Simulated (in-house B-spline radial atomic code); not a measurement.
# Lu⁵⁵⁺: excited configurations

Wanted: excitation energies of Lu⁵⁵⁺ as differences of total energies (ΔSCF).

Program: in-house B-spline radial atomic code version 1. Level of theory: Dirac-Hartree-Fock, average of configuration, Fermi nucleus, basis-set limit. These are calculated values, not measurements, unless marked.

## 1. The system

* element: lutetium (Z = 71)
* charge: +55
* electrons: 16
* configuration: [Ne] 3s2 3p4
* Hamiltonian: Dirac-Coulomb
* nucleus: Fermi, rms radius 5.370 fm

The outer shells:

[Ne] 3s2 3p4
```
[Ne] core
3s [↑↓]
3p [↑↓][↑ ][↑ ]
```

The boxes draw the filling by Hund's rule, which heavy ions in jj coupling don't follow; these runs average over all states of the configuration.

The run's settings:

```ini
Z = 71
electrons = 16.0
configuration = [Ne] 3s2 3p4
hamiltonian = dirac
method = hf
spin_polarised = False
nucleus = fermi
rms_radius = 5.37
mass_number = 175
atomic_mass = 174.940777211
speed_of_light = 137.035999084
```

From the earlier run of the reference: total energy -11410.848146 hartree. Levels, eight at most:

```csv
orbital,occupation,energy (eV),<r> (bohr)
1s1/2,2,-67819.6,0.01931
2s1/2,2,-14915.7,0.08020
2p1/2,2,-14429.8,0.06665
2p3/2,4,-13284.6,0.07395
3s1/2,2,-5886.21,0.1961
3p1/2,1.33333,-5707.17,0.1848
3p3/2,2.66667,-5412.13,0.1957
```

## 2. Run with [Ne] 3s1 3p4 4d1

The settings differ from step 1 so:

```diff
@@ -2,3 +2,3 @@
 electrons = 16.0
-configuration = [Ne] 3s2 3p4
+configuration = [Ne] 3s1 3p4 4d1
 hamiltonian = dirac
```

From the run's result record (rounded, not every field):

```text
{
  "status": "converged",
  "iterations": 8,
  "energy [hartree]": {"total": -11297.9622448, "kinetic": 12857.3742473, "nuclear": -25200.6708109, "coulomb": 1190.4078697, "exact_exchange": -145.073550907},
  "breit [hartree]": {"gaunt": 13.82917, "retardation": -1.312607, "frequency_dependence": -0.2528249},
  "qed [hartree]": {"self_energy": 11.72159, "uehling": -2.112748, "wichmann_kroll": 0.07877629},
  "recoil [hartree]": 0.0256298,
  "total_with_corrections [hartree]": -11275.9852533,
  "orbitals [hartree, bohr; first row names the columns]": [
    ["name", "occ", "eps", "<r>"],
    ["1s1/2", 2.0, -2495.202, 0.019312],
    ["2s1/2", 2.0, -550.10924, 0.080227],
    ["2p1/2", 2.0, -532.54227, 0.066609],
    ["2p3/2", 4.0, -490.38684, 0.073895],
    ["3s1/2", 1.0, -217.81156, 0.19548],
    ["3p1/2", 1.3333, -210.82392, 0.18423],
    ["3p3/2", 2.6667, -199.89702, 0.19519],
    ["4d3/2", 0.4, -103.99776, 0.34985],
    ["4d5/2", 0.6, -103.00943, 0.35399]
  ],
  "sum_r [bohr^k]": {"-1": 354.9618, "1": 1.941832, "2": 0.4096368},
  "energy_minus_base [hartree]": 112.885902,
  "energy_minus_base_with_corrections [hartree]": 112.576612
}
```

Run time: 0.44 s. Hardware: 1 thread, shared host.

energy_minus_base is the energy less that of the reference run.

## 3. Run with [Ne] 3s2 3p3 5f1

The settings differ from step 2 so:

```diff
@@ -2,3 +2,3 @@
 electrons = 16.0
-configuration = [Ne] 3s1 3p4 4d1
+configuration = [Ne] 3s2 3p3 5f1
 hamiltonian = dirac
```

Main fields:

```text
{
  "status": "converged",
  "iterations": 8,
  "energy [hartree]": {"total": -11272.2113069, "kinetic": 12850.2058785, "nuclear": -25147.6881689, "coulomb": 1172.39605545, "exact_exchange": -147.125071904},
  "breit [hartree]": {"gaunt": 13.71296, "retardation": -1.278714, "frequency_dependence": -0.2419978},
  "qed [hartree]": {"self_energy": 11.89052, "uehling": -2.1441, "wichmann_kroll": 0.07990369},
  "recoil [hartree]": 0.02611146,
  "total_with_corrections [hartree]": -11250.1666262,
  "orbitals [hartree, bohr; first row names the columns]": [
    ["name", "occ", "eps", "<r>"],
    ["1s1/2", 2.0, -2496.8838, 0.01931],
    ["2s1/2", 2.0, -551.67438, 0.080119],
    ["2p1/2", 2.0, -533.96199, 0.066582],
    ["2p3/2", 4.0, -491.77481, 0.073861],
    ["3s1/2", 2.0, -218.25862, 0.19541],
    ["3p1/2", 1.0, -212.09968, 0.18399],
    ["3p3/2", 2.0, -201.17213, 0.19485],
    ["5f5/2", 0.42857, -63.956851, 0.548],
    ["5f7/2", 0.57143, -63.751528, 0.55037]
  ],
  "sum_r [bohr^k]": {"-1": 354.216, "1": 2.141322, "2": 0.6109084},
  "energy_minus_base [hartree]": 138.63684,
  "energy_minus_base_with_corrections [hartree]": 138.395239
}
```

Run time: 0.46 s. Hardware: 1 thread, shared host.

## 4. [He] 2s2 2p5 3s2 3p5

The settings differ from step 3 so:

```diff
@@ -2,3 +2,3 @@
 electrons = 16.0
-configuration = [Ne] 3s2 3p3 5f1
+configuration = [He] 2s2 2p5 3s2 3p5
 hamiltonian = dirac
```

Main fields:

```text
{
  "status": "converged",
  "iterations": 14,
  "energy [hartree]": {"total": -11113.2863238, "kinetic": 12680.1381992, "nuclear": -24801.9194253, "coulomb": 1148.92598108, "exact_exchange": -140.431078763},
  "breit [hartree]": {"gaunt": 13.12134, "retardation": -1.22814, "frequency_dependence": -0.2208848},
  "qed [hartree]": {"self_energy": 11.8546, "uehling": -2.145144, "wichmann_kroll": 0.07992756},
  "recoil [hartree]": 0.02596113,
  "total_with_corrections [hartree]": -11091.7986661,
  "orbitals [hartree, bohr; first row names the columns]": [
    ["name", "occ", "eps", "<r>"],
    ["1s1/2", 2.0, -2501.3781, 0.019303],
    ["2s1/2", 2.0, -552.56448, 0.079925],
    ["2p1/2", 1.6667, -508.65159, 0.062525],
    ["2p3/2", 3.3333, -466.49233, 0.069592],
    ["3s1/2", 2.0, -217.98734, 0.19498],
    ["3p1/2", 1.6667, -239.19792, 0.18729],
    ["3p3/2", 3.3333, -227.86237, 0.19838]
  ],
  "sum_r [bohr^k]": {"-1": 349.346, "1": 1.898006, "2": 0.3447786},
  "energy_minus_base [hartree]": 297.561823,
  "energy_minus_base_with_corrections [hartree]": 296.7632
}
```

It took 0.45 s on 1 thread, shared host.

## 5. [Ne] 3s1 3p4 7d1

The settings differ from step 4 so:

```diff
@@ -2,3 +2,3 @@
 electrons = 16.0
-configuration = [He] 2s2 2p5 3s2 3p5
+configuration = [Ne] 3s1 3p4 7d1
 hamiltonian = dirac
```

Main fields:

```text
{
  "status": "converged",
  "iterations": 8,
  "energy [hartree]": {"total": -11227.5736291, "kinetic": 12785.7977978, "nuclear": -25024.7761243, "coulomb": 1156.00485518, "exact_exchange": -144.600157795},
  "breit [hartree]": {"gaunt": 13.78689, "retardation": -1.302683, "frequency_dependence": -0.2528871},
  "qed [hartree]": {"self_energy": 11.72243, "uehling": -2.113001, "wichmann_kroll": 0.07878573},
  "recoil [hartree]": 0.02558858,
  "total_with_corrections [hartree]": -11205.6285069,
  "orbitals [hartree, bohr; first row names the columns]": [
    ["name", "occ", "eps", "<r>"],
    ["1s1/2", 2.0, -2497.6929, 0.019312],
    ["2s1/2", 2.0, -552.477, 0.080207],
    ["2p1/2", 2.0, -534.94515, 0.06659],
    ["2p3/2", 4.0, -492.76872, 0.073871],
    ["3s1/2", 1.0, -219.77912, 0.19521],
    ["3p1/2", 1.3333, -212.82753, 0.18395],
    ["3p3/2", 2.6667, -201.86361, 0.19485],
    ["7d3/2", 0.4, -33.119627, 1.214],
    ["7d5/2", 0.6, -32.939878, 1.221]
  ],
  "sum_r [bohr^k]": {"-1": 352.4844, "1": 2.805956, "2": 1.935586},
  "energy_minus_base [hartree]": 183.274517,
  "energy_minus_base_with_corrections [hartree]": 182.933359
}
```

Run time: 0.49 s. Hardware: 1 thread, shared host.

## 6. Configuration [He] 2s2 2p5 3s2 3p4 7g1

The settings differ from step 5 so:

```diff
@@ -2,3 +2,3 @@
 electrons = 16.0
-configuration = [Ne] 3s1 3p4 7d1
+configuration = [He] 2s2 2p5 3s2 3p4 7g1
 hamiltonian = dirac
```

Main fields:

```text
{
  "status": "converged",
  "iterations": 8,
  "energy [hartree]": {"total": -10941.0953007, "kinetic": 12493.3083183, "nuclear": -24379.4503532, "coulomb": 1079.1210747, "exact_exchange": -134.074340532},
  "breit [hartree]": {"gaunt": 12.84841, "retardation": -1.181881, "frequency_dependence": -0.2152223},
  "qed [hartree]": {"self_energy": 11.8701, "uehling": -2.145402, "wichmann_kroll": 0.07992609},
  "recoil [hartree]": 0.02584295,
  "total_with_corrections [hartree]": -10919.8135201,
  "orbitals [hartree, bohr; first row names the columns]": [
    ["name", "occ", "eps", "<r>"],
    ["1s1/2", 2.0, -2507.1013, 0.019301],
    ["2s1/2", 2.0, -557.25073, 0.079841],
    ["2p1/2", 1.6667, -541.199, 0.066084],
    ["2p3/2", 3.3333, -498.63098, 0.073273],
    ["3s1/2", 2.0, -220.95235, 0.19424],
    ["3p1/2", 1.3333, -214.70446, 0.18289],
    ["3p3/2", 2.6667, -203.58365, 0.19375],
    ["7g7/2", 0.44444, -32.198262, 1.1241],
    ["7g9/2", 0.55556, -32.158141, 1.1258]
  ],
  "sum_r [bohr^k]": {"-1": 343.3957, "1": 2.82672, "2": 1.732523},
  "energy_minus_base [hartree]": 469.752846,
  "energy_minus_base_with_corrections [hartree]": 468.748346
}
```

Wall time 0.53 s (1 thread, shared host).

## 7. The excitation energies

| net move | configuration | energy above the reference (eV) | with Breit, QED, recoil (eV) | largest <r> (bohr) |
| --- | --- | --- | --- | --- |
| 3s → 4d | [Ne] 3s1 3p4 4d1 | 3071.78 | 3063.37 | 0.354 |
| 3p → 5f | [Ne] 3s2 3p3 5f1 | 3772.50 | 3765.93 | 0.550 |
| 3s → 7d | [Ne] 3s1 3p4 7d1 | 4987.15 | 4977.87 | 1.22 |
| 2p → 3p | [He] 2s2 2p5 3s2 3p5 | 8097.07 | 8075.34 | 0.198 |
| 2p → 7g | [He] 2s2 2p5 3s2 3p4 7g1 | 12782.6 | 12755.3 | 1.13 |

Quantum defects of the promoted electron, δ = n − ζ/√(−2ε) with ζ = 56 and ε its orbital energy in hartree:

| promotion | δ |
| --- | --- |
| 3s → 4d | 0.106 |
| 3p → 5f | 0.044 |
| 3s → 7d | 0.108 |
| 2p → 7g | 0.019 |

**Reading.** The lowest of them is 3s → 4d at 3071.78 eV and the highest 2p → 7g at 12782.6 eV. 2 of them lie more than 2 % above the ionisation threshold that Koopmans' theorem gives (5412.13 eV), where such states can decay by emitting an electron. Two partly filled shells share a symmetry and can mix in the average, which may lower the energy, for: 2p → 3p; 2p → 7g. These are averages over configurations, without correlation, not spectroscopic levels.
